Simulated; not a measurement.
# Ca2ZrN3: from a guess to a relaxed structure

Aim: relax a trial structure of Ca2ZrN3 and see where it ends.

Computed with an electronic-structure code (DFT PBE, scalar-relativistic, plane waves, PAW, unless a step's input says otherwise).

## (1) Starting point

The structure is hexagonal, space group P6/mmm (No. 191). The conventional cell has a = 5.685 Å, b = 5.685 Å, c = 3.253 Å, α = 90.00°, β = 90.00°, γ = 120.00°. Ca (site symmetry -6m2) has 6 N at 2.31 Å as nearest neighbours. Around Zr (site symmetry 6/mmm) lie 2 Zr at 3.25 Å and 12 N at 3.28 Å and 6 Ca at 3.28 Å. 

Structure file:

```
Ca Zr N
1.0
     5.68541    0.00000    0.00000
    -2.84271    4.92371    0.00000
     0.00000    0.00000    3.25344
Ca Zr N
2 1 3
Direct
  0.33333 0.66667 0.00000
  0.66667 0.33333 0.00000
  0.00000 0.00000 0.00000
  0.50000 0.00000 0.50000
  0.50000 0.50000 0.50000
  0.00000 0.50000 0.50000
```

A structure generator made this guess: species swapped into a database cell of SmB2Rh3 (P6/mmm, No. 191), with Zr on the Sm sites, Ca on the B sites and N on the Rh sites. The dimensions are guesses.

## (2) A first look at the guess

File input.yaml:

```yaml
crystal:
  lattice:
    - [5.68541293, 0.0, 0.0]
    - [-2.84270647, 4.92371203, 0.0]
    - [0.0, 0.0, 3.2534417]
  atoms:
    - { symbol: Ca, position: [0.33333333, 0.66666667, 0.0] }
    - { symbol: Ca, position: [0.66666667, 0.33333333, 0.0] }
    - { symbol: Zr, position: [0.0, 0.0, 0.0] }
    - { symbol: "N", position: [0.5, 0.0, 0.5] }
    - { symbol: "N", position: [0.5, 0.5, 0.5] }
    - { symbol: "N", position: [0.0, 0.5, 0.5] }
basis:
  ecutwfc: 420
kpoints:
  mp_grid: { grid: [6, 6, 6] }
hamiltonian:
  xc: pbe
scf:
  occupations: { method: gaussian, width: 0.1 }
  lower_state_search: "off"
output:
  forces: true
  stress: true
  eigenvalues: true
```

The run is started by

```console
> dft run input.yaml --threads 1 --pin off --max-ram 2560MiB --backend cpu --events-out ev --progress --plain --runs-dir out
```

The program printed, shortened:

```text
[...]
SCF converged after 6 iterations
Free energy (F): -8965.099736 eV
[...]
E sigma→0 (E₀):  -8965.089922 eV
Entropy (-TS):   -0.019628 eV (-3.271 meV/atom)
Fermi energy:    9.413431 eV
[...]
--- Forces (eV/Å), atoms counted from 1 ---
  atom   1  Ca    -0.00000000    -0.00000000     0.00000000
  atom   2  Ca    -0.00000000     0.00000000    -0.00000000
  atom   3  Zr     0.00000000    -0.00000000     0.00000000
  atom   4  N     -0.00000000     0.00000000     0.00000000
  atom   5  N      0.00000000     0.00000000     0.00000000
  atom   6  N      0.00000000     0.00000000     0.00000000
[...]
--- Stress (GPa, compression-positive) ---
        5.123832      -0.000000      -0.000000
       -0.000000       5.123832      -0.000000
        0.000000      -0.000000       1.886034
  P = ⅓ Tr σ = 4.0446 GPa (40.446 kbar)
--- Band table (eV; the first three rows and the last of 28) ---
[...]
```

Run time: 3.3 s. Hardware: 1 thread of Intel Xeon Platinum 8488C (Sapphire Rapids), shared host; peak memory 0.44 GiB.

Read-out: pressure 4.0 GPa, largest force 0.00 eV/Å, gap on this mesh none (metal). A guess like this is first relaxed loosely on the coarse mesh.

## (3) A loose first relaxation

input.yaml, as its differences from that of step 2:

```diff
@@ -25 +25,6 @@
   eigenvalues: true
+relax:
+  adjacent_minimum: "off"
+  f_tol: 0.04
+  max_steps: 70
+  cell: { stress_tol: 0.4 }
```

The run is started by

```console
> dft run input.yaml --threads 1 --pin off --max-ram 2560MiB --backend cpu --events-out ev --progress --plain --runs-dir out
```

The program printed:

```text
Warning: RAYON_NUM_THREADS=1 ignored (pool sized by the plan → 1); use --threads N
Engine: dft, x86_64-unknown-linux-gnu
Pseudopotentials: kind: paw
Pseudopotential: Ca, paw, valence charge 10, recommended cutoff 420 eV (normal), Ca.paw
Pseudopotential: Zr, paw, valence charge 12, recommended cutoff 420 eV (normal), Zr.paw
Pseudopotential: N, paw, valence charge 5, recommended cutoff 420 eV (normal), N.paw
Functional definition: PBE
  parameter kappa = 0.804
  parameter beta = 0.06672455060314922
  exchange = pbe_x(kappa = kappa, mu = beta*pi^2/3)
  correlation = pbe_c(beta = beta)
Crystal: 6 atoms, lattice volume = 91.075 Å³
Basis set: ecut = 420 eV, 1799 PW (Γ), exchange–correlation on 80×80×48 points (8 copies of the dense FFT grid, shifted against one another)
Bands: 30, of which v1, the nominal top of the filled ones, is band 24 counted from 1 (23 counted from 0)
Symmetry: 24 space group operations
Space group: P6/mmm (ITA 191), of the structure as read, at distance tolerance 4.5e-5 Å
k-points: 28 of 216
Non-local potential: Ca, projectors of the file, l = 0: 3, l = 1: 2, l = 2: 2
Non-local potential: Zr, projectors of the file, l = 0: 3, l = 1: 2, l = 2: 2, l = 3: 2
Non-local potential: N, projectors of the file, l = 0: 2, l = 1: 2, l = 2: 1
PAW form: soft (Blöchl's): semilocal exchange-correlation on the pseudo side does not see the compensation charge
PAW one-centre angular grid: Ca, 110 points (default); XC on 64 Gauss nodes
PAW one-centre angular grid: Zr, 590 points (default); XC on 64 Gauss nodes
PAW one-centre angular grid: N, 110 points (default); XC on 64 Gauss nodes
Initial density: superposition of atomic densities (neutral atoms: chi_scale 0, normalization atom), corrected by the library's trained network
Initial wavefunctions: pseudopotential atomic-orbital guess
Functional: x = pbe(κ = 0.804, μ = 0.2195149727645171), c = pbe(β = 0.06672455060314922)
SCF iter   1: F=—  HF=-8965.120445 eV  |F-HF|=—  |Δ(HF+E_count)|=         —  Δρ=1.03e-2  dr2=2.51e-1  ethr=1.77e-3  ⟨swp⟩=6.8  Hψ=3968  notcnv=0
preconditioner: auto → Kerker (q_TF=auto, 2.443 Å⁻¹)  [metal: Δε(μ)=0.010 eV  Ē_g=10.564 eV  σ=0.100 eV  W_gap=0.06  n_scr=26 (ndim 8)  ℏωp=23.0 eV  f_vac=0.000  D(μ)=4.11/eV (n_scr^D=32)]
SCF iter   2: F=—  HF=-8965.105881 eV  |F-HF|=—  |Δ(HF+E_count)|=   1.46e-2  Δρ=5.08e-3  dr2=7.09e-2  ethr=5.34e-4  ⟨swp⟩=1.0  Hψ=1064  notcnv=0
SCF iter   3: F=—  HF=-8965.099943 eV  |F-HF|=—  |Δ(HF+E_count)|=   5.94e-3  Δρ=9.27e-4  dr2=2.15e-3  ethr=1.51e-4  ⟨swp⟩=1.0  Hψ=818  notcnv=0
SCF iter   4: F=—  HF=-8965.099724 eV  |F-HF|=—  |Δ(HF+E_count)|=   2.19e-4  Δρ=1.83e-4  dr2=3.46e-5  ethr=4.57e-6  ⟨swp⟩=1.1  Hψ=824  notcnv=0  defer=1
SCF iter   5: F=—  HF=-8965.099735 eV  |F-HF|=—  |Δ(HF+E_count)|=   1.14e-5  Δρ=4.34e-5  dr2=1.89e-6  ethr=7.36e-8  ⟨swp⟩=2.2  Hψ=1330  notcnv=0  defer=1
SCF iter   6: F=-8965.099736 eV  HF=-8965.099736 eV  |F-HF|=1.68e-9  |Δ(HF+E_count)|=   3.77e-7  Δρ=7.12e-6  dr2=4.74e-8  ethr=2.13e-10  ⟨swp⟩=6.4  Hψ=3851  notcnv=0
SCF 1 converged in 6 iterations: F = -8965.099736 eV  dr2 = 4.74e-8
relax step   1: F+E_penalty+E_count = -8965.09973565 eV  Δ(F+E_penalty+E_count) = +0.000e0 eV  max|allowed force component| = 8.866e-18 eV/Å  Δτ_max = 0.0000 Å  P = +4.045 GPa  Ω = 91.075 Å³  (6 SCF iters, dr2 threshold 1.00e-7 eV, accepted)
Crystal: 6 atoms, lattice volume = 96.899 Å³
Basis set: ecut = 420 eV, 1931 PW (Γ), exchange–correlation on 80×80×48 points (8 copies of the dense FFT grid, shifted against one another)
Initial density: handed on by an earlier stage of this run
Initial wavefunctions: those handed on with the density
iter 1 solved again at ethr=5.19e-4 eV; its pass at ethr=3.10e-3 eV (dr2=2.44e-1 eV) is discarded
SCF iter   1: F=—  HF=-8965.188168 eV  |F-HF|=—  |Δ(HF+E_count)|=         —  Δρ=1.24e-2  dr2=2.47e-1  ethr=5.19e-4  ⟨swp⟩=1.0  Hψ=4359  notcnv=0
preconditioner: auto → Kerker (q_TF=auto, 2.418 Å⁻¹)  [metal: Δε(μ)=0.074 eV  Ē_g=10.328 eV  σ=0.100 eV  W_gap=0.36  n_scr=26 (ndim 8)  ℏωp=22.3 eV  f_vac=0.000  D(μ)=3.12/eV (n_scr^D=26)]
SCF iter   2: F=—  HF=-8965.168042 eV  |F-HF|=—  |Δ(HF+E_count)|=   2.01e-2  Δρ=6.10e-3  dr2=8.24e-2  ethr=5.19e-4  ⟨swp⟩=1.0  Hψ=840  notcnv=0
SCF iter   3: F=—  HF=-8965.155914 eV  |F-HF|=—  |Δ(HF+E_count)|=   1.21e-2  Δρ=1.11e-3  dr2=3.32e-3  ethr=1.75e-4  ⟨swp⟩=1.0  Hψ=840  notcnv=0
SCF iter   4: F=—  HF=-8965.155068 eV  |F-HF|=—  |Δ(HF+E_count)|=   8.47e-4  Δρ=2.86e-4  dr2=9.36e-5  ethr=7.07e-6  ⟨swp⟩=2.1  Hψ=1084  notcnv=0
SCF iter   5: F=—  HF=-8965.155090 eV  |F-HF|=—  |Δ(HF+E_count)|=   2.24e-5  Δρ=7.94e-5  dr2=6.89e-6  ethr=1.99e-7  ⟨swp⟩=2.7  Hψ=1306  notcnv=0
SCF iter   6: F=-8965.155092 eV  HF=-8965.155092 eV  |F-HF|=9.99e-9  |Δ(HF+E_count)|=   2.04e-6  Δρ=1.77e-5  dr2=2.71e-7  ethr=1.28e-9  ⟨swp⟩=6.5  Hψ=3736  notcnv=0
SCF 2 converged in 6 iterations: F = -8965.155092 eV  dr2 = 2.71e-7
relax step   2: F+E_penalty+E_count = -8965.15509214 eV  Δ(F+E_penalty+E_count) = -5.536e-2 eV  max|allowed force component| = 6.553e-18 eV/Å  Δτ_max = 0.0000 Å  P = -0.419 GPa  Ω = 96.899 Å³  energy of the carried Pulay correction = -9.818e-3 eV  (6 SCF iters, dr2 threshold 6.00e-7 eV, accepted)
Crystal: 6 atoms, lattice volume = 96.029 Å³
Basis set: ecut = 420 eV, 1895 PW (Γ), exchange–correlation on 80×80×48 points (8 copies of the dense FFT grid, shifted against one another)
iter 1 solved again at ethr=1.88e-5 eV; its pass at ethr=3.10e-3 eV (dr2=8.83e-3 eV) is discarded
SCF iter   1: F=—  HF=-8965.171051 eV  |F-HF|=—  |Δ(HF+E_count)|=         —  Δρ=3.61e-3  dr2=8.88e-3  ethr=1.88e-5  ⟨swp⟩=1.0  Hψ=4151  notcnv=0
preconditioner: auto → Kerker (q_TF=auto, 2.422 Å⁻¹)  [metal: Δε(μ)=0.035 eV  Ē_g=10.492 eV  σ=0.100 eV  W_gap=0.20  n_scr=26 (ndim 8)  ℏωp=22.4 eV  f_vac=0.000  D(μ)=4.05/eV (n_scr^D=32)]
SCF iter   2: F=—  HF=-8965.169781 eV  |F-HF|=—  |Δ(HF+E_count)|=   1.27e-3  Δρ=1.79e-3  dr2=3.10e-3  ethr=1.88e-5  ⟨swp⟩=1.0  Hψ=840  notcnv=0
SCF iter   3: F=—  HF=-8965.169023 eV  |F-HF|=—  |Δ(HF+E_count)|=   7.58e-4  Δρ=2.89e-4  dr2=1.40e-4  ethr=6.60e-6  ⟨swp⟩=2.0  Hψ=1346  notcnv=0
SCF iter   4: F=—  HF=-8965.168987 eV  |F-HF|=—  |Δ(HF+E_count)|=   3.61e-5  Δρ=5.88e-5  dr2=4.09e-6  ethr=2.99e-7  ⟨swp⟩=2.1  Hψ=1144  notcnv=0
iter 5 did not close the SCF: its close was put off for the readings that it lacked (scf_convergence_deferred on its scf_iter line)
SCF iter   5: F=-8965.168988 eV  HF=-8965.168987 eV  |F-HF|=1.42e-7  |Δ(HF+E_count)|=   6.34e-7  Δρ=1.80e-5  dr2=2.88e-7  ethr=8.69e-9  ⟨swp⟩=2.4  Hψ=1211  notcnv=0
SCF iter   6: F=-8965.168988 eV  HF=-8965.168988 eV  |F-HF|=1.05e-9  |Δ(HF+E_count)|=   1.83e-7  Δρ=3.94e-6  dr2=1.46e-8  ethr=6.13e-10  ⟨swp⟩=2.0  Hψ=2637  notcnv=0
the search or the solves at the SCF's close seem to have found levels that the self-consistency loop had missed (the run counts 1). By its estimate they hold under 1e-12 electrons; where the run keeps them, the occupations were computed again with them
SCF 3 converged in 6 iterations: F = -8965.168988 eV  dr2 = 1.46e-8
relax step   3: F+E_penalty+E_count = -8965.16898764 eV  Δ(F+E_penalty+E_count) = -1.390e-2 eV  max|allowed force component| = 1.176e-17 eV/Å  Δτ_max = 0.0000 Å  P = -0.115 GPa  Ω = 96.029 Å³  energy of the carried Pulay correction = -8.553e-3 eV  (6 SCF iters, dr2 threshold 6.00e-7 eV, accepted)
Initial wavefunctions: pseudopotential atomic-orbital guess (no wavefunctions were taken with the density)
iter 1 solved again at ethr=6.79e-8 eV; its pass at ethr=3.10e-3 eV (dr2=3.19e-5 eV) is discarded
SCF iter   1: F=—  HF=-8965.181604 eV  |F-HF|=—  |Δ(HF+E_count)|=         —  Δρ=3.14e-4  dr2=2.29e-5  ethr=6.79e-8  ⟨swp⟩=3.0  Hψ=6525  notcnv=0
preconditioner: auto → Kerker (q_TF=auto, 2.422 Å⁻¹)  [metal: Δε(μ)=0.016 eV  Ē_g=10.473 eV  σ=0.100 eV  W_gap=0.09  n_scr=26 (ndim 8)  ℏωp=22.4 eV  f_vac=0.000  D(μ)=3.93/eV (n_scr^D=32)]
SCF iter   2: F=—  HF=-8965.181655 eV  |F-HF|=—  |Δ(HF+E_count)|=   5.15e-5  Δρ=1.55e-4  dr2=3.41e-6  ethr=4.86e-8  ⟨swp⟩=2.0  Hψ=1146  notcnv=0
SCF iter   3: F=—  HF=-8965.181673 eV  |F-HF|=—  |Δ(HF+E_count)|=   1.75e-5  Δρ=2.57e-5  dr2=1.48e-7  ethr=7.26e-9  ⟨swp⟩=2.0  Hψ=1154  notcnv=0
iter 4 did not close the SCF: its close was put off for the readings that it lacked (scf_convergence_deferred on its scf_iter line)
SCF iter   4: F=-8965.181673 eV  HF=-8965.181673 eV  |F-HF|=8.95e-10  |Δ(HF+E_count)|=   4.93e-7  Δρ=1.53e-6  dr2=1.53e-9  ethr=3.15e-10  ⟨swp⟩=2.0  Hψ=1154  notcnv=0
iter 5 did not close the SCF: its close was put off for the readings that it lacked (scf_convergence_deferred on its scf_iter line)
SCF iter   5: F=-8965.181673 eV  HF=-8965.181673 eV  |F-HF|=3.64e-11  |Δ(HF+E_count)|=  9.97e-10  Δρ=4.75e-7  dr2=2.42e-10  ethr=3.26e-12  ⟨swp⟩=2.3  Hψ=1307  notcnv=0
SCF iter   6: F=-8965.181673 eV  HF=-8965.181673 eV  |F-HF|=3.64e-12  |Δ(HF+E_count)|=  8.73e-11  Δρ=1.06e-7  dr2=1.37e-11  ethr=1.00e-12  ⟨swp⟩=1.7  Hψ=2429  notcnv=0
SCF 4 converged in 6 iterations: F = -8965.181673 eV  dr2 = 1.37e-11
relax step   4: F+E_penalty+E_count = -8965.18167348 eV  Δ(F+E_penalty+E_count) = -1.269e-2 eV  max|allowed force component| = 1.523e-17 eV/Å  Δτ_max = 0.0000 Å  P = +0.073 GPa  Ω = 96.029 Å³  stress off target by 1.43e-1 GPa  SCF on the basis re-selected at this cell (its energy is not comparable with the rows above)  (6 SCF iters)
basis re-selected at this cell: Δ(F+E_penalty+E_count) = -1.269e-2 eV, ΔP = +0.188 GPa vs the last step (what re-selecting the basis moved, of the pressure what is left beyond the Pulay correction that the steps carried, after the strain that the cell walked since its last selection, with what the two solves' SCF thresholds leave and, on support functions, any second-order correction that the steps lacked; it is no measure of the basis error at this ecutwfc). This SCF's stress stands 1.43e-1 GPa from its target on what of the cell is left free (relax.cell.stress_tol is 4.00e-1 GPa) and its largest allowed force component is 1.52e-17 eV/Å (relax.f_tol is 4.00e-2 eV/Å): within both
SCF converged after 6 iterations
Free energy (F): -8965.181673 eV
Harris-Foulkes:  -8965.181673 eV  (|F-HF|=3.64e-12)
Internal energy: -8965.162005 eV  (E = F + TS)
E sigma→0 (E₀):  -8965.171839 eV
Entropy (-TS):   -0.019668 eV (-3.278 meV/atom)
Fermi energy:    8.648473 eV
--- Per-component energies (eV) ---
  E_band       = -332.609050
  E_kinetic    = 1267.277032
  E_local      = -2532.275172  (includes V_loc(G=0)·N_el)
  E_nonlocal   = 349.297203
  E_hartree    = 802.018239
  E_xc         = -612.409736
  E_vxc        = -757.038140  (∫ρ·V_xc dr)
  E_paw        = -5050.212104  (= ΣΔE_a)
  E_vpaw       = -263.906742  (= ΣTr[D̂ρ^β])
  E_aug_tail   = 0.000271  (compensation charges beyond the density's cutoff)
  E_ewald      = -3188.857738
  E_smearing   = -0.019668  (= −TS)
  E_closure    = 0.000000  (closes the sum)
  Σ components = -8965.181673   (vs F -8965.181673, Δ=0.00e0)
--- Forces (eV/Å), atoms counted from 1 ---
  atom   1  Ca     0.00000000     0.00000000     0.00000000
  atom   2  Ca    -0.00000000    -0.00000000    -0.00000000
  atom   3  Zr     0.00000000     0.00000000     0.00000000
  atom   4  N     -0.00000000     0.00000000     0.00000000
  atom   5  N     -0.00000000    -0.00000000     0.00000000
  atom   6  N      0.00000000     0.00000000     0.00000000
  max |Σ_I F_I| component: 5.78e-18 eV/Å
--- Stress (GPa, compression-positive) ---
        0.037585      -0.000000      -0.000000
       -0.000000       0.037585      -0.000000
       -0.000000      -0.000000       0.142699
  P = ⅓ Tr σ = 0.0726 GPa (0.726 kbar)
--- Band table (eV; the first three rows and the last of 28) ---
  k-point 0: bands = ["-41.6884", "-28.8499", "-28.7858", "-19.7512", "-19.7512", "-19.1411", "-10.4597", "-10.4597", "-9.9781", "-9.9781", "-9.6925", "-9.5796", "-4.1402", "-2.5432", "-2.5432", "5.5437", "6.1333", "6.1333", "7.0048", "8.0678", "8.0678", "8.7096", "8.9164", "9.0315", "9.0893", "9.0893", "9.3279", "9.3279", "10.7943", "10.7943"]
  k-point 1: bands = ["-41.6790", "-28.8329", "-28.7705", "-19.7404", "-19.7404", "-19.2487", "-10.3935", "-10.3935", "-9.9659", "-9.9520", "-9.9520", "-9.7496", "-3.7564", "-2.6667", "-2.6667", "5.9951", "6.0589", "6.0589", "7.3730", "7.7409", "7.7409", "7.8704", "9.0975", "9.0975", "9.1188", "9.3215", "9.3215", "9.9104", "10.5162", "10.5162"]
  k-point 2: bands = ["-41.6602", "-28.7985", "-28.7395", "-19.7188", "-19.7188", "-19.4585", "-10.4435", "-10.2547", "-10.2547", "-10.0731", "-9.8991", "-9.8991", "-3.0101", "-2.9236", "-2.9236", "5.8268", "5.8268", "6.0258", "6.9333", "7.2959", "7.2959", "8.7619", "8.7619", "9.3019", "9.6849", "9.6849", "10.0357", "10.2872", "10.2872", "10.7772"]
  k-point 27: bands = ["-41.6508", "-28.7528", "-28.7528", "-19.7074", "-19.7074", "-19.5605", "-10.4507", "-10.4507", "-10.2147", "-10.0272", "-10.0272", "-9.8416", "-3.0817", "-2.8495", "-2.8495", "6.4638", "6.4638", "6.8397", "7.0838", "7.0838", "7.2918", "7.9386", "7.9415", "7.9415", "9.2457", "9.4906", "9.4906", "9.6940", "9.6940", "13.9175"]
--- Relaxed structure (3 steps of the walk, 3 accepted, 1 SCFs on fresh bases) ---
  F+E_penalty+E_count = -8965.18167348 eV   max|allowed force component| = 1.523e-17 eV/Å   (the final SCF, on the basis selected at the relaxed cell)
  cell:  # Å, volume = 96.0289 Å³
    - [5.85985731781859, 2.975325214313805e-9, -1.241207168235506e-27]
    - [-2.929928661486002, 5.074785298295379, -2.1170365664109266e-18]
    - [1.3926787605755007e-33, -1.3988744684435075e-18, 3.229216645992367]
  atoms:
    - { symbol: Ca, position: [0.33333333333333337, 0.6666666666666667, -9.62964972193618e-35] }
    - { symbol: Ca, position: [0.6666666666666667, 0.33333333333333337, 4.81482486096809e-35] }
    - { symbol: Zr, position: [-2.9902989489112316e-35, -1.1014789642270729e-34, 1.8546030753437107e-68] }
    - { symbol: N, position: [0.5, -4.7269984230882106e-26, 0.5] }
    - { symbol: N, position: [0.5, 0.5, 0.5] }
    - { symbol: N, position: [6.891298779347086e-20, 0.5000000000000001, 0.5] }
```

It took 15 s on 1 thread of Intel Xeon Platinum 8488C (Sapphire Rapids), shared host; peak memory 0.46 GiB.

Step by step:

```csv
step,energy from step 1 (eV/cell),largest force component (eV/Å),pressure (GPa),volume (Å³)
1,0.0000,0.0000,4.04,91.07
2,-0.0554,0.0000,-0.42,96.90
3,-0.0693,0.0000,-0.12,96.03
4,-0.0819,0.0000,0.07,96.03
```

Step 1 is the start. Step 4 repeats the geometry before it on a plane-wave basis chosen anew for that cell, so its energy need not be comparable with the rows above.

|  | before | after | change |
| --- | --- | --- | --- |
| a (Å) | 5.685 | 5.860 | +3.1 % |
| b (Å) | 5.685 | 5.860 | +3.1 % |
| c (Å) | 3.253 | 3.229 | -0.7 % |
| volume (Å³/atom) | 15.18 | 16.00 | +5.4 % |
| shortest distance (Å) | 2.311 | 2.338 | +1.2 % |
| space group (0.01 Å) | P6/mmm | P6/mmm | same |

The run keeps the 24 symmetry operations of the start, so it could not have lowered the symmetry.

## (4) Spin check on a coarse mesh

File input.yaml:

```yaml
crystal:
  lattice:
    - [5.8598573178, 0.0, 0.0]
    - [-2.9299286589, 5.0747852998, 0.0]
    - [0.0, 0.0, 3.229216646]
  atoms:
    - { symbol: Ca, position: [0.3333333333, 0.6666666667, 0.0] }
    - { symbol: Ca, position: [0.6666666667, 0.3333333333, 0.0] }
    - { symbol: Zr, position: [0.0, 0.0, 0.0], spin: 1.0 }
    - { symbol: "N", position: [0.5, 0.0, 0.5] }
    - { symbol: "N", position: [0.5, 0.5, 0.5] }
    - { symbol: "N", position: [0.0, 0.5, 0.5] }
basis:
  ecutwfc: 420
kpoints:
  mp_grid: { grid: [3, 3, 6] }
hamiltonian:
  xc: pbe
scf:
  occupations: { method: gaussian, width: 0.1 }
  lower_state_search: "off"
output:
  forces: true
  stress: true
  eigenvalues: true
  populations: true
magnetization:
  spin_polarized: true
```

The run is started by

```console
> dft run input.yaml --threads 1 --pin off --max-ram 2560MiB --backend cpu --events-out ev --progress --plain --runs-dir out
```

The program printed, shortened:

```text
[...]
SCF converged after 19 iterations
Magnetization: -0.0000 μB (23.5000 up, 23.5000 down)
Absolute magnetization: 0.0000 μB (∫|ρ↑−ρ↓|, with the PAW one-centre terms)
Spin contamination: 0.0000 ħ² per cell (⟨S²⟩ above its minimum at these occupations)
[...]
        0.000000      -0.545341       0.000000
        0.000000       0.000000       1.939287
  P = ⅓ Tr σ = 0.2829 GPa (2.829 kbar)
--- Band table (eV; the first three rows and the last of 24) ---
[...]
--- Löwdin populations: 6 sites ---
  site symbol       q [e]    m [muB]
     0     Ca      8.3640     0.0000
     1     Ca      8.3640     0.0000
     2     Zr     11.2893     0.0000
     3      N      6.0754    -0.0000
     4      N      6.0754    -0.0000
     5      N      6.0754    -0.0000
  spilling = 0.016096 (of n_electrons = 47.000000)
```

Run time: 10 s. Hardware: 1 thread of Intel Xeon Platinum 8488C (Sapphire Rapids), shared host; peak memory 0.45 GiB.

By site:

```csv
atom,Löwdin electrons
Ca1,8.36
Ca2,8.36
Zr3,11.29
N4,6.08
N5,6.08
N6,6.08
```

The Löwdin counts miss 0.76 of the 47 electrons, which the atomic orbitals do not span, so they are no charges.

The same cell is solved with trial moments on Zr. The largest site moment that stays is 0.00 μB and the cell's total 0.00 μB. The workflow keeps spin only above 0.25 μB on a site, so the next run goes without spin.

[end of part 1 of 3]
